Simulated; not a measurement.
# AlCu: the cost of one run

Program: an electronic-structure code. Level of theory: DFT PBE, scalar-relativistic, plane waves, PAW. These are calculated values, not measurements.

## (1) The system as given

The cell holds 16 atoms (Al8Cu8): a = 5.480 Å, b = 5.480 Å, c = 8.768 Å, α = 90.00°, β = 90.00°, γ = 120.00°.

The sites of an ideal hcp lattice, at a guessed lattice constant, take 8 Al, 8 Cu (sublattices apart by semicolons), with a shake of 0.02 Å. Warren-Cowley parameters of the first shell (negative: unlike neighbours preferred): Al-Cu +0.00. In a cell this small the draw can fall short of the order aimed at.

Coordinates:

```
CELL_PARAMETERS angstrom
2.73988 -4.74561 0.00000
2.73988 4.74561 0.00000
0.00000 0.00000 8.76761
ATOMIC_POSITIONS crystal
Al 0.33035 0.15979 0.12411
Al 0.82404 0.16293 0.63150
Al 0.34169 0.66221 0.12449
Al 0.83310 0.66993 0.12263
Al 0.66446 0.32861 0.87415
Al 0.16521 0.32943 0.37599
Al 0.16310 0.33193 0.87495
Al 0.66396 0.82773 0.87794
Cu 0.33610 0.16594 0.62403
Cu 0.83742 0.17317 0.12681
Cu 0.33306 0.66732 0.62353
Cu 0.83303 0.67073 0.62560
Cu 0.67656 0.33563 0.37421
Cu 0.67298 0.83648 0.37059
Cu 0.16077 0.83381 0.37608
Cu 0.17644 0.84071 0.87399
```

## (2) Relaxing on a coarse mesh

A cheap relaxation: coarse mesh, no symmetry, loose thresholds.

The input, input.yaml:

```yaml
crystal:
  lattice:
    - [2.7398792, -4.74560996, 0.0]
    - [2.7398792, 4.74560996, 0.0]
    - [0.0, 0.0, 8.76761344]
  atoms:
    - { symbol: Al, position: [0.3303546046, 0.1597922028, 0.1241104901] }
    - { symbol: Al, position: [0.8240360004, 0.1629349162, 0.6314950012] }
    - { symbol: Al, position: [0.3416926588, 0.6622094244, 0.1244885785] }
    - { symbol: Al, position: [0.8330955752, 0.6699253698, 0.122631071] }
    - { symbol: Al, position: [0.6644575342, 0.3286063881, 0.8741496495] }
    - { symbol: Al, position: [0.1652128218, 0.3294343076, 0.3759861035] }
    - { symbol: Al, position: [0.1630965663, 0.3319340078, 0.8749484189] }
    - { symbol: Al, position: [0.6639625731, 0.8277319187, 0.877936383] }
    - { symbol: Cu, position: [0.336095547, 0.1659443142, 0.6240283722] }
    - { symbol: Cu, position: [0.837415294, 0.1731663807, 0.1268104551] }
    - { symbol: Cu, position: [0.3330604382, 0.6673191215, 0.6235315278] }
    - { symbol: Cu, position: [0.83303247, 0.6707289011, 0.6256007186] }
    - { symbol: Cu, position: [0.676563634, 0.335628549, 0.3742104591] }
    - { symbol: Cu, position: [0.6729830554, 0.8364776972, 0.3705886611] }
    - { symbol: Cu, position: [0.1607652215, 0.8338086111, 0.3760797339] }
    - { symbol: Cu, position: [0.1764350568, 0.8407086675, 0.8739874353] }
  symmetry: { detect: false }
basis:
  ecutwfc: 420
kpoints:
  mp_grid: { grid: [3, 3, 2], shift: [0.0, 0.0, 0.5] }
hamiltonian:
  xc: pbe
scf:
  occupations: { method: gaussian, width: 0.1 }
  lower_state_search: "off"
output:
  forces: true
  stress: true
  eigenvalues: true
relax:
  adjacent_minimum: "off"
  f_tol: 0.04
  max_steps: 50
  cell: { stress_tol: 0.3 }
```

Command:

```console
$ dft run input.yaml --threads 4 --pin off --max-ram 9216MiB --backend cpu --events-out ev --progress --plain --runs-dir out
```

What time and memory should one allow on 4 threads of Intel Xeon at 2.50GHz (Skylake/Cascade Lake), shared host?

About 71 s, with a peak of 0.85 GiB.
